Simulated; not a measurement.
# A Si vacancy and N started on a Si site in diamond Si, 63 atoms, charge +1, part 4 of 4

unnamed code, PAW. Earlier steps stand in the parts before.

### 5 Single point with HSE06

Input file in.yaml:

```yaml
crystal:
  lattice:
    - [10.865579, 0.000000, 0.000000]
    - [0.000000, 10.865579, 0.000000]
    - [0.000000, 0.000000, 10.865579]
  atoms:
    - { symbol: Si, position: [0.998578, 0.999813, 0.001062] }
    - { symbol: Si, position: [0.997910, 0.998175, 0.500360] }
    - { symbol: Si, position: [0.009427, 0.499642, 0.010071] }
    - { symbol: Si, position: [0.001439, 0.501288, 0.499991] }
    - { symbol: Si, position: [0.501252, 0.984532, 0.986445] }
    - { symbol: Si, position: [0.496088, 0.001016, 0.498928] }
    - { symbol: Si, position: [0.497836, 0.501606, 0.999827] }
    - { symbol: Si, position: [0.124381, 0.125624, 0.124472] }
    - { symbol: Si, position: [0.126027, 0.126290, 0.625172] }
    - { symbol: Si, position: [0.139678, 0.622949, 0.139086] }
    - { symbol: Si, position: [0.123191, 0.628114, 0.626597] }
    - { symbol: Si, position: [0.624566, 0.114776, 0.115472] }
    - { symbol: Si, position: [0.622916, 0.122759, 0.625542] }
    - { symbol: Si, position: [0.622592, 0.626361, 0.125703] }
    - { symbol: Si, position: [0.252219, 0.252682, 0.003906] }
    - { symbol: Si, position: [0.253106, 0.253069, 0.498667] }
    - { symbol: Si, position: [0.253951, 0.746893, 0.998965] }
    - { symbol: Si, position: [0.243469, 0.756804, 0.500673] }
    - { symbol: Si, position: [0.751788, 0.248340, 0.999380] }
    - { symbol: Si, position: [0.747358, 0.249336, 0.503042] }
    - { symbol: Si, position: [0.742781, 0.750485, 0.994746] }
    - { symbol: Si, position: [0.738989, 0.744295, 0.505819] }
    - { symbol: Si, position: [0.373716, 0.381416, 0.130785] }
    - { symbol: Si, position: [0.379907, 0.385197, 0.619705] }
    - { symbol: Si, position: [0.377302, 0.870253, 0.126555] }
    - { symbol: Si, position: [0.367400, 0.880738, 0.624858] }
    - { symbol: Si, position: [0.875856, 0.372414, 0.126157] }
    - { symbol: Si, position: [0.874866, 0.376829, 0.622482] }
    - { symbol: Si, position: [0.871524, 0.871974, 0.121628] }
    - { symbol: Si, position: [0.871127, 0.871091, 0.626856] }
    - { symbol: Si, position: [0.248670, 0.997734, 0.246804] }
    - { symbol: Si, position: [0.249255, 0.004475, 0.755782] }
    - { symbol: Si, position: [0.273979, 0.510492, 0.277777] }
    - { symbol: Si, position: [0.246911, 0.498557, 0.748223] }
    - { symbol: Si, position: [0.753235, 0.000308, 0.249403] }
    - { symbol: Si, position: [0.744086, 0.993971, 0.750114] }
    - { symbol: Si, position: [0.746282, 0.499968, 0.250265] }
    - { symbol: Si, position: [0.765274, 0.495215, 0.763519] }
    - { symbol: Si, position: [0.372458, 0.123642, 0.372061] }
    - { symbol: Si, position: [0.377503, 0.128565, 0.876971] }
    - { symbol: Si, position: [0.410442, 0.636503, 0.428845] }
    - { symbol: Si, position: [0.376929, 0.622159, 0.865522] }
    - { symbol: Si, position: [0.876210, 0.126752, 0.374556] }
    - { symbol: Si, position: [0.871458, 0.120535, 0.872575] }
    - { symbol: Si, position: [0.869038, 0.622120, 0.379220] }
    - { symbol: Si, position: [0.882427, 0.627743, 0.884931] }
    - { symbol: Si, position: [0.003665, 0.252750, 0.252963] }
    - { symbol: Si, position: [0.997455, 0.247992, 0.750979] }
    - { symbol: Si, position: [0.995645, 0.746698, 0.248566] }
    - { symbol: Si, position: [0.000564, 0.751745, 0.753462] }
    - { symbol: Si, position: [0.496465, 0.241781, 0.240607] }
    - { symbol: Si, position: [0.502082, 0.255160, 0.746312] }
    - { symbol: Si, position: [0.502042, 0.747288, 0.259996] }
    - { symbol: Si, position: [0.487717, 0.713760, 0.696669] }
    - { symbol: Si, position: [0.130234, 0.380127, 0.375413] }
    - { symbol: Si, position: [0.123894, 0.370977, 0.876129] }
    - { symbol: Si, position: [0.119734, 0.874953, 0.369753] }
    - { symbol: Si, position: [0.126472, 0.875533, 0.878723] }
    - { symbol: Si, position: [0.628941, 0.358971, 0.362058] }
    - { symbol: Si, position: [0.624235, 0.377912, 0.875274] }
    - { symbol: Si, position: [0.625644, 0.877304, 0.377294] }
    - { symbol: Si, position: [0.613717, 0.850229, 0.847750] }
    - { symbol: N, position: [0.507841, 0.616398, 0.562746] }
  symmetry: { detect: false }
kpoints:
  mp_grid: { grid: [1, 1, 1], shift: [0.25, 0.25, 0.25] }
hamiltonian:
  xc: hse06
total_charge: 1
scf:
  occupations: { method: fermi_dirac, width: 0.01 }
output:
  forces: true
  eigenvalues: true
  populations: true
  charged_corrections: { epsilon: 11.7 }
  eigenstates: { kpoints: [[0.25, 0.25, 0.25]], e_range: [-6.0, 6.0], localisation: true }
```

Run with:

```
$ dft run in.yaml --threads 4 --pin off --max-ram 61750MiB --runs-dir r --events-out ev --progress --plain --backend cuda --devices 0, --max-vram 37GiB
```

The program printed:

```text
Pseudopotentials: kind: paw
Functional definition: HSE06
  parameter a = 0.25
  parameter omega = 0.11/bohr
  exchange = pbe_x - a*pbe_x_sr(omega) + a*exact_x_sr(omega)
  correlation = pbe_c
Crystal: 63 atoms, lattice volume = 1282.799 Å³
Basis set: ecut = 420 eV, 25173 PW (Γ), exchange–correlation on 150×150×150 points (8 copies of the dense FFT grid, shifted against one another)
Bands: 189, of which v1, the nominal top of the filled ones, is band 126 counted from 1 (125 counted from 0)
Symmetry: 1 space group operations
k-points: 1
Non-local potential: Si, projectors of the file, l = 0: 2, l = 1: 2, l = 2: 2
Non-local potential: N, projectors of the file, l = 0: 2, l = 1: 2, l = 2: 1
PAW form: soft (Blöchl's): semilocal exchange-correlation on the pseudo side does not see the compensation charge
PAW frozen core: Si, regenerated for the run's functional, and the local potential with it (the file was generated under x = pbe(κ = 0.804, μ = 0.2195149727645171), c = pbe(β = 0.06672455060314922))
PAW frozen core: N, regenerated for the run's functional, and the local potential with it (the file was generated under x = pbe(κ = 0.804, μ = 0.2195149727645171), c = pbe(β = 0.06672455060314922))
PAW one-centre angular grid: Si, 110 points (default); XC on 64 Gauss nodes
PAW one-centre angular grid: N, 110 points (default); XC on 64 Gauss nodes
Initial density: superposition of atomic densities (neutral atoms scaled as one to the charged cell's electrons: chi_scale 0, normalization atom), corrected by the library's trained network
Initial wavefunctions: pseudopotential atomic-orbital guess
Functional: x = pbe(κ = 0.804, μ = 0.2195149727645171), c = pbe(β = 0.06672455060314922), warm-up for x = pbe(κ = 0.804, μ = 0.2195149727645171) + 0.25 (exact − pbe) at short range (hse, ω = 0.20786987370883472 Å⁻¹), c = pbe(β = 0.06672455060314922); HSE06 as pw.x's `hse` composes it (authors' and Libxc's form: `xc: wpbeh`)
SCF iter   1: F=—  HF=-39804.802634 eV  |F-HF|=—  |Δ(HF+E_count)|=         —  Δρ=5.28e-3  dr2=1.59e0  ethr=1.77e-3  ⟨swp⟩=13.0  Hψ=1142  notcnv=0
preconditioner: auto → none  [insulator: Δε(μ)=0.836 eV  Ē_g=7.761 eV  σ=0.010 eV  W_gap=1.00  n_scr=178 (ndim 8)  ℏωp=16.5 eV  f_vac=0.000  D(μ)=0.00/eV (n_scr^D=0)]
SCF iter   2: F=—  HF=-39804.555873 eV  |F-HF|=—  |Δ(HF+E_count)|=   2.47e-1  Δρ=2.21e-3  dr2=3.16e-1  ethr=6.32e-4  ⟨swp⟩=6.0  Hψ=509  notcnv=0
iter 3 solved again at ethr=9.69e-6 eV; its pass at ethr=1.25e-4 eV (dr2=2.44e-2 eV) is discarded
SCF iter   3: F=—  HF=-39804.517356 eV  |F-HF|=—  |Δ(HF+E_count)|=   3.85e-2  Δρ=1.12e-3  dr2=2.63e-2  ethr=9.69e-6  ⟨swp⟩=11.0  Hψ=996  notcnv=0  defer=1
SCF iter   4: F=—  HF=-39804.515259 eV  |F-HF|=—  |Δ(HF+E_count)|=   2.10e-3  Δρ=4.22e-4  dr2=2.27e-3  ethr=9.69e-6  ⟨swp⟩=3.0  Hψ=419  notcnv=0
SCF iter   5: F=—  HF=-39804.515559 eV  |F-HF|=—  |Δ(HF+E_count)|=   3.00e-4  Δρ=1.26e-4  dr2=5.17e-4  ethr=9.02e-7  ⟨swp⟩=6.0  Hψ=521  notcnv=0
SCF iter   6: F=-39804.515533 eV  HF=-39804.515534 eV  |F-HF|=1.25e-6  |Δ(HF+E_count)|=   2.51e-5  Δρ=3.06e-5  dr2=1.57e-5  ethr=2.05e-7  ⟨swp⟩=3.0  Hψ=324  notcnv=0
SCF 1 stopped early in 6 iterations: F = -39804.515533 eV  dr2 = 1.57e-5
Initial density: handed on by an earlier stage of this run
Initial wavefunctions: those handed on with the density
Functional: x = pbe(κ = 0.804, μ = 0.2195149727645171) + 0.25 (exact − pbe) at short range (hse, ω = 0.20786987370883472 Å⁻¹), c = pbe(β = 0.06672455060314922); HSE06 as pw.x's `hse` composes it (authors' and Libxc's form: `xc: wpbeh`)
Exchange kernel: α = 0.2500, screened, ω = 0.2079 Å⁻¹, Wigner–Seitz truncation, v(0) = 943.1428 eV·Å³, q-mesh 1×1×1, nearest image of the exchange supercell L = 10.87 Å, pair-density grid 54×54×54, without the augmentation charges, whose exchange is taken in its separable form (sized by the pseudopotential files, 75×75×75 at the most)
Frozen-core exchange: fock
SCF iter   1: F=—  HF=-39833.275540 eV  |F-HF|=—  |Δ(HF+E_count)|=         —  Δρ=3.35e-3  dr2=1.77e-1  ethr=6.23e-8  ⟨swp⟩=13.0  Hψ=1350  notcnv=0
preconditioner: auto → none  [insulator: Δε(μ)=1.046 eV  Ē_g=8.980 eV  σ=0.010 eV  W_gap=1.00  n_scr=178 (ndim 8)  ℏωp=16.5 eV  f_vac=0.000  D(μ)=0.00/eV (n_scr^D=0)]
SCF iter   2: F=—  HF=-39833.223886 eV  |F-HF|=—  |Δ(HF+E_count)|=   5.17e-2  Δρ=1.85e-3  dr2=6.54e-2  ethr=6.23e-8  ⟨swp⟩=5.0  Hψ=881  notcnv=0
SCF iter   3: F=—  HF=-39833.232926 eV  |F-HF|=—  |Δ(HF+E_count)|=   9.04e-3  Δρ=1.90e-3  dr2=1.51e-1  ethr=6.23e-8  ⟨swp⟩=5.0  Hψ=880  notcnv=0  recentre
SCF iter   4: F=—  HF=-39833.213562 eV  |F-HF|=—  |Δ(HF+E_count)|=   1.94e-2  Δρ=8.04e-4  dr2=3.22e-2  ethr=6.23e-8  ⟨swp⟩=5.0  Hψ=877  notcnv=0
SCF iter   5: F=—  HF=-39833.319351 eV  |F-HF|=—  |Δ(HF+E_count)|=   1.06e-1  Δρ=7.78e-4  dr2=9.14e-3  ethr=6.23e-8  ⟨swp⟩=5.0  Hψ=907  notcnv=0
SCF iter   6: F=—  HF=-39833.317314 eV  |F-HF|=—  |Δ(HF+E_count)|=   2.04e-3  Δρ=3.08e-4  dr2=1.86e-3  ethr=6.23e-8  ⟨swp⟩=4.0  Hψ=548  notcnv=0
SCF iter   7: F=—  HF=-39833.321183 eV  |F-HF|=—  |Δ(HF+E_count)|=   3.87e-3  Δρ=2.12e-4  dr2=1.79e-3  ethr=6.23e-8  ⟨swp⟩=5.0  Hψ=655  notcnv=0
SCF iter   8: F=—  HF=-39833.320919 eV  |F-HF|=—  |Δ(HF+E_count)|=   2.64e-4  Δρ=7.14e-5  dr2=7.31e-4  ethr=6.23e-8  ⟨swp⟩=4.0  Hψ=483  notcnv=0
SCF iter   9: F=-39833.320799 eV  HF=-39833.320814 eV  |F-HF|=1.51e-5  |Δ(HF+E_count)|=   1.05e-4  Δρ=2.43e-5  dr2=3.24e-5  ethr=6.23e-8  ⟨swp⟩=3.0  Hψ=359  notcnv=0
SCF 2 stopped early in 9 iterations: F = -39833.320799 eV  dr2 = 3.24e-5
  Residual-converged pass: ⟨swp⟩=5.0  Hψ=537  notcnv=0  max |occ|·‖R‖ = 5.9e-6 eV (tolerance 6.7e-6 eV)  dr2=3.12e-5  dr2_onsite=3.59e-7  max |Δocc| = 0.0e0
[... from here the SCF cycle lines were not kept, up to the last twenty ...]
hybrid outer 1: dexx = +1.305e-1 eV, tail = 7.61e-5 eV
SCF iter   1: F=—  HF=-39833.319809 eV  |F-HF|=—  |Δ(HF+E_count)|=         —  Δρ=2.70e-5  dr2=1.54e-5  ethr=1.51e-7  ⟨swp⟩=6.0  Hψ=533  notcnv=0
preconditioner: auto → none  [insulator: Δε(μ)=1.028 eV  Ē_g=8.992 eV  σ=0.010 eV  W_gap=1.00  n_scr=178 (ndim 8)  ℏωp=16.5 eV  f_vac=0.000  D(μ)=0.00/eV (n_scr^D=0)]
SCF iter   2: F=—  HF=-39833.319808 eV  |F-HF|=—  |Δ(HF+E_count)|=   1.68e-6  Δρ=1.01e-5  dr2=6.83e-6  ethr=5.74e-9  ⟨swp⟩=3.0  Hψ=354  notcnv=0
SCF iter   3: F=—  HF=-39833.319807 eV  |F-HF|=—  |Δ(HF+E_count)|=   6.23e-7  Δρ=7.24e-6  dr2=2.45e-6  ethr=2.33e-9  ⟨swp⟩=3.0  Hψ=339  notcnv=0
SCF iter   4: F=—  HF=-39833.319810 eV  |F-HF|=—  |Δ(HF+E_count)|=   3.39e-6  Δρ=6.32e-6  dr2=1.66e-6  ethr=7.31e-10  ⟨swp⟩=6.0  Hψ=453  notcnv=0
SCF iter   5: F=—  HF=-39833.319810 eV  |F-HF|=—  |Δ(HF+E_count)|=   2.87e-7  Δρ=1.46e-6  dr2=1.09e-7  ethr=6.18e-10  ⟨swp⟩=4.0  Hψ=333  notcnv=0
SCF iter   6: F=—  HF=-39833.319810 eV  |F-HF|=—  |Δ(HF+E_count)|=   2.07e-7  Δρ=1.57e-6  dr2=9.85e-8  ethr=2.82e-11  ⟨swp⟩=6.0  Hψ=627  notcnv=0
SCF iter   7: F=-39833.319810 eV  HF=-39833.319810 eV  |F-HF|=5.31e-9  |Δ(HF+E_count)|=   1.53e-8  Δρ=5.54e-7  dr2=9.64e-9  ethr=2.82e-11  ⟨swp⟩=2.0  Hψ=315  notcnv=0
SCF 3 converged in 7 iterations: F = -39833.319810 eV  dr2 = 9.64e-9
  Residual-converged pass: ⟨swp⟩=3.0  Hψ=389  notcnv=0  max |occ|·‖R‖ = 1.7e-6 eV (tolerance 2.5e-6 eV)  dr2=9.23e-9  dr2_onsite=7.41e-11  max |Δocc| = 0.0e0
hybrid outer 2: dexx = +4.541e-6 eV, tail = 1.99e-8 eV, Δε = 1.07e-3 eV (about 2.13e-5 eV left of the loop's levels), ΔF = 3.01e-3 eV/Å (tail 1.89e-4)
WARN: the filled states extend beyond the cell (their overlap across the Brillouin zone is 0.221, against 0 in a metal and nearly 1 for localised states). With one k-point a hybrid's gap, moments and forces can then be wrong. Use a denser k-mesh, or a larger cell for a defect
NSCF: frozen V_eff on 1 k-points
hybrid SCF converged: 2 outer / 16 inner (+6 warm-up), last move |dexx| = 4.54e-6 eV, tail = 1.99e-8 eV
Stability not checked: this state was not tested for a lower state beside it, because the functional holds exact exchange (a hybrid, or Hartree-Fock), whose exchange loop this test does not read (fock_operator; see scf.lower_state_search)
Free energy (F): -39833.319810 eV
Harris-Foulkes:  -39833.319810 eV  (|F-HF|=5.31e-9)
Internal energy: -39833.319810 eV  (E = F + TS)
E sigma→0 (E₀):  -39833.319810 eV
Fermi energy:    5.679282 eV
--- Per-component energies (eV) ---
  E_band       = 7.068980
  E_kinetic    = 2593.719361
  E_local      = -2076.473648  (includes V_loc(G=0)·N_el)
  E_nonlocal   = 1604.228356
  E_hartree    = 605.229901
  E_xc         = -2820.692207
  E_vxc        = -2406.018428  (∫ρ·V_xc dr)
  E_exx        = -353.367535  (= α·E_x^exact, valence–valence)
  E_paw        = -32221.176232  (= ΣΔE_a)
  E_vpaw       = -212.111343  (= ΣTr[D̂ρ^β])
  E_aug_tail   = 0.000471  (compensation charges beyond the density's cutoff)
  E_ewald      = -7161.100916
  E_core_change = -3.687359  (= ΣΔE_core)
  E_smearing   = -0.000000  (= −TS)
  E_closure    = -0.000002  (closes the sum)
  E_deformation_potential = 12.247712  (in the stress; not in F)
  Σ components = -39833.319810   (vs F -39833.319810, Δ=-7.28e-12)
--- Forces (eV/Å), atoms counted from 1 ---
  atom   1  Si    -0.01393626    -0.02321402    -0.02703934
  atom   2  Si    -0.00320356    -0.00354015    -0.03154669
  atom   3  Si    -0.02545748    -0.05113653    -0.02793905
  atom   4  Si    -0.02329251     0.00607138     0.00798971
  atom   5  Si    -0.04852758     0.02208454     0.01944164
  atom   6  Si    -0.00254847    -0.00476529    -0.00393823
  atom   7  Si     0.00965451     0.00250701    -0.01451892
  atom   8  Si     0.02328023     0.01418950     0.02700167
  atom   9  Si     0.00349514     0.00316026     0.03154003
  atom  10  Si    -0.02236927     0.04900639    -0.01935670
  atom  11  Si     0.00464445     0.00236920     0.00418857
  atom  12  Si     0.05064605     0.02525789     0.02746997
  atom  13  Si    -0.00626250     0.02347219    -0.00806669
  atom  14  Si    -0.00241160    -0.00910877     0.01452216
  atom  15  Si    -0.04607095    -0.02237808    -0.00848183
  atom  16  Si    -0.00988452     0.00388032    -0.07790803
  atom  17  Si    -0.00202478     0.02533708    -0.01128945
  atom  18  Si     0.04773349    -0.01204348     0.03427226
  atom  19  Si     0.01064179    -0.02318486    -0.03669589
  atom  20  Si    -0.01240820    -0.00850273     0.04238393
  atom  21  Si     0.01505500    -0.04960785     0.00024914
  atom  22  Si     0.06384376     0.08275203    -0.10757396
  atom  23  Si     0.04948938    -0.01487926    -0.00004770
  atom  24  Si    -0.08266947    -0.06517871     0.10668114
  atom  25  Si    -0.02520034     0.00224484     0.01120137
  atom  26  Si     0.01242187    -0.04805565    -0.03396154
  atom  27  Si     0.02324830    -0.01037968     0.03673500
  atom  28  Si     0.00866998     0.01267273    -0.04215920
  atom  29  Si     0.02218181     0.04619058     0.00840193
  atom  30  Si    -0.00355512     0.00977920     0.07835104
  atom  31  Si    -0.02244398    -0.00012524    -0.01710138
  atom  32  Si     0.00258063    -0.02313621    -0.01777273
  atom  33  Si    -0.05080230    -0.12333247    -0.04939553
  atom  34  Si     0.00209455     0.03627042    -0.00672518
  atom  35  Si    -0.01838656    -0.03560468    -0.00543704
  atom  36  Si     0.00387018    -0.01125162    -0.05412195
  atom  37  Si    -0.01298459     0.05490487    -0.00714022
  atom  38  Si     0.06862691    -0.11297910     0.05547027
  atom  39  Si     0.01970412     0.00595344     0.02238296
  atom  40  Si    -0.02187899     0.00357490    -0.00233113
  atom  41  Si    -0.06133860     0.13223219     0.02401687
  atom  42  Si    -0.01274953    -0.04994984    -0.01180633
  atom  43  Si     0.01535327     0.01470879    -0.00767748
  atom  44  Si     0.02456112     0.00665758     0.04578971
  atom  45  Si     0.00383544    -0.04668412     0.00328030
  atom  46  Si    -0.01001681     0.06425971    -0.01231910
  atom  47  Si    -0.00649864    -0.02466855    -0.04623721
  atom  48  Si    -0.01475784    -0.01545013     0.00784718
  atom  49  Si    -0.00360499     0.02186325     0.00241206
  atom  50  Si    -0.00625493    -0.01984109    -0.02205970
  atom  51  Si    -0.06383979     0.01068721     0.01247239
  atom  52  Si     0.04686402    -0.00379654    -0.00336685
  atom  53  Si     0.04986085     0.01227359     0.01150238
  atom  54  Si    -0.13255103     0.06257623    -0.02403398
  atom  55  Si     0.01104802    -0.00421780     0.05458972
  atom  56  Si     0.03578866     0.01847486     0.00510164
  atom  57  Si     0.02279636    -0.00278202     0.01735239
  atom  58  Si    -0.00012577     0.02233947     0.01707001
  atom  59  Si     0.11317597    -0.06909004    -0.05653143
  atom  60  Si    -0.05547459     0.01253128     0.00737405
  atom  61  Si    -0.03595180    -0.00273405     0.00748476
  atom  62  Si     0.12311940     0.05110289     0.04937693
  atom  63  N     -0.02882579     0.03025294     0.00061855
  max |Σ_I F_I| component: 2.39e-5 eV/Å
--- Charged-cell corrections in eV (Makov–Payne, q = +1.000 e, ε = 11.700) ---
  F (periodic)     = -39833.319810  (uncorrected; the corrections below are reported, never added to it)
  E_corr1          = +0.160690  (monopole, q²α_M/2εL)
  F Makov-Payne    = -39833.159121  (F + E_corr1; no measured alignment; for a localised charge, not one spread in a band: unchecked)
--- Band table (eV) ---
  k-point 0: bands = [... 114 lower levels ..., "4.2267", "4.2982", "4.3236", "4.3929", "4.5354", "4.5539", "4.6388", "4.6849", "4.8687", "4.9504", "5.1595", "5.1626", "6.1905", "6.5629", "6.7764", "7.2415", "7.2988", "7.3524", "7.5464", "7.6990", "7.7883", "7.8348", "8.0422", "8.1020", ... 51 higher levels ...]
--- Löwdin populations: 63 sites ---
  site symbol       q [e]
     0     Si      3.9444
     1     Si      3.9389
     2     Si      3.9395
     3     Si      3.9468
     4     Si      3.9383
     5     Si      3.9501
     6     Si      3.9472
     7     Si      3.9444
     8     Si      3.9389
     9     Si      3.9383
    10     Si      3.9501
    11     Si      3.9395
    12     Si      3.9468
    13     Si      3.9472
    14     Si      3.9482
    15     Si      3.9541
    16     Si      3.9445
    17     Si      3.9845
    18     Si      3.9391
    19     Si      3.9463
    20     Si      3.9531
    21     Si      3.8450
    22     Si      3.9531
    23     Si      3.8451
    24     Si      3.9445
    25     Si      3.9845
    26     Si      3.9391
    27     Si      3.9463
    28     Si      3.9482
    29     Si      3.9541
    30     Si      3.9454
    31     Si      3.9423
    32     Si      3.9989
    33     Si      3.9417
    34     Si      3.9430
    35     Si      3.9545
    36     Si      3.9467
    37     Si      3.8383
    38     Si      3.9437
    39     Si      3.9402
    40     Si      3.5319
    41     Si      3.9790
    42     Si      3.9369
    43     Si      3.9504
    44     Si      3.9445
    45     Si      3.9537
    46     Si      3.9504
    47     Si      3.9370
    48     Si      3.9402
    49     Si      3.9437
    50     Si      3.9537
    51     Si      3.9445
    52     Si      3.9790
    53     Si      3.5319
    54     Si      3.9545
    55     Si      3.9430
    56     Si      3.9423
    57     Si      3.9454
    58     Si      3.8385
    59     Si      3.9467
    60     Si      3.9417
    61     Si      3.9989
    62      N      5.8322
  spilling = 0.010100 (of n_electrons = 252.000000)
```

Wall time 45 s (1 × data-centre GPU with 4 threads, shared host); peak host memory 2.8 GiB.

The program warns that the k points sampled are too few to trust the gap.

At the single k point (¼, ¼, ¼) the filled levels end at 5.163 eV and the empty ones begin at 6.190 eV, a spacing of 1.03 eV.

Frontier states and how far they spread:

| level (eV) | spin | filling | atoms sharing it | main element | its share | largest atom |
| --- | --- | --- | --- | --- | --- | --- |
| -0.52 | both | 2.00 | 49.8 | Si | 0.95 | – |
| -0.48 | both | 2.00 | 34.8 | Si | 0.92 | – |
| -0.29 | both | 2.00 | 54.1 | Si | 0.99 | – |
| -0.21 | both | 2.00 | 29.3 | Si | 0.96 | – |
| 0.00 | both | 2.00 | 50.5 | Si | 0.97 | – |
| 0.00 | both | 2.00 | 51.2 | Si | 0.98 | – |
| 1.03 | both | 0.00 | 17.1 | Si | 0.94 | Si38 (0.14) |
| 1.40 | both | 0.00 | 16.9 | Si | 0.98 | Si59 (0.12) |

### 6 What came out

The summary covers parts 1 to 4.

| level | time | top filled to lowest empty (eV) |
| --- | --- | --- |
| PBEsol, relaxation | 38 s (GPU) | 0.99 |
| HSE06 | 50 s (GPU) | 1.49 |
| HSE06, at the band's top | 45 s (GPU) | 1.03 |

| quantity | value |
| --- | --- |
| relaxation | 6 recorded steps, 3.55 eV gained |
| largest shift | 0.57 Å (N63) |
| barrier forwards, backwards | 3.05, 3.05 eV |
| jump | N by 3.48 Å |
| band iterations | 21 |
| top less start by HSE06 | 3.72 eV |

**In words.** The relaxation lowers the energy by 3.55 eV; the largest shift is 0.57 Å (N63). The PBEsol barrier is 3.05 eV forwards and 3.05 eV back, about 118 times kT at 300 K, without charge corrections. The cell's size and k points aren't converged for it. The top is a first-order saddle. On the same two geometries HSE06 gives 3.72 eV. At the same k points, PBEsol gives a spacing 0.50 eV smaller than the 1.49 eV of HSE06. In a defect cell this spacing can involve defect levels, so it need not be the gap.
